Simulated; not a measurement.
Working through vertical energies of changing the electron count of CClFSe, SMILES FC(Cl)=[Se]

With the program's Python interface.

Notebook, run cell by cell (the value of a cell's last expression is shown):

In [1]:
```python
import dft
from ase import Atoms
```

In [2]:
```python
BASIS = 'def2-SVPD'
FUNCTIONAL = 'PBE0'
```

In [3]:
```python
def energy_of(molecule, charge=0, unpaired=0):
    calc = molecule.calculation().basis(gaussian=BASIS).functional(FUNCTIONAL)
    if charge:
        calc = calc.charge(charge)
    if unpaired:
        calc = calc.spin('collinear', total=unpaired)
    report = calc.run().report
    if report['published_state_doubts']:
        print('  doubts:', report['published_state_doubts'])
    return report['free_energy_ev']
```

In [4]:
```python
atoms = Atoms(['F', 'C', 'Cl', 'Se'], positions=[
    [-0.2885, 0.7328, 1.1351],
    [0.0134, -0.0044, 0.0689],
    [1.2516, -1.1982, 0.2383],
    [-0.921, 0.4095, -1.4627],
])
system = dft.Crystal.molecule_from_ase(atoms)
```

In [5]:
```python
# delta-SCF style differences, no relaxation
parent = energy_of(system, 0, 0)
cation = energy_of(system, 1, 1)
print(f'E(N)   = {parent:.5f} eV')
print(f'E(N-1) = {cation:.5f} eV  (1 unpaired)')
print(f'vertical ionisation energy {cation - parent:.3f} eV')
anion = energy_of(system, -1, 1)
print(f'E(N+1) = {anion:.5f} eV  (1 unpaired)')
print(f'vertical electron affinity {parent - anion:.3f} eV' + ('' if anion < parent else ' (unbound in this basis)'))
print(f'fundamental gap IP - EA = {cation + anion - 2 * parent:.3f} eV')
```
```text
E(N)   = -81594.88205 eV
E(N-1) = -81585.57285 eV  (1 unpaired)
vertical ionisation energy 9.309 eV
E(N+1) = -81596.19261 eV  (1 unpaired)
vertical electron affinity 1.311 eV
fundamental gap IP - EA = 7.999 eV
```

At this unrelaxed geometry removing an electron costs 9.31 eV and adding one releases 1.31 eV.

Reading the output:
- Total energies depend on the basis set; only differences at equal settings carry meaning.
- The geometry is a force-field or estimated start, not a minimum of this method, and the basis set is short of its limit. All parts are taken at fixed geometry, without zero-point energy. At an unrelaxed start these energies can be a whole eV from those at the minimum, and a small affinity can change sign.
- Run time: 19 s on 1 thread of Arm Neoverse V2, with other jobs on the host, peak memory 0.42 GiB.
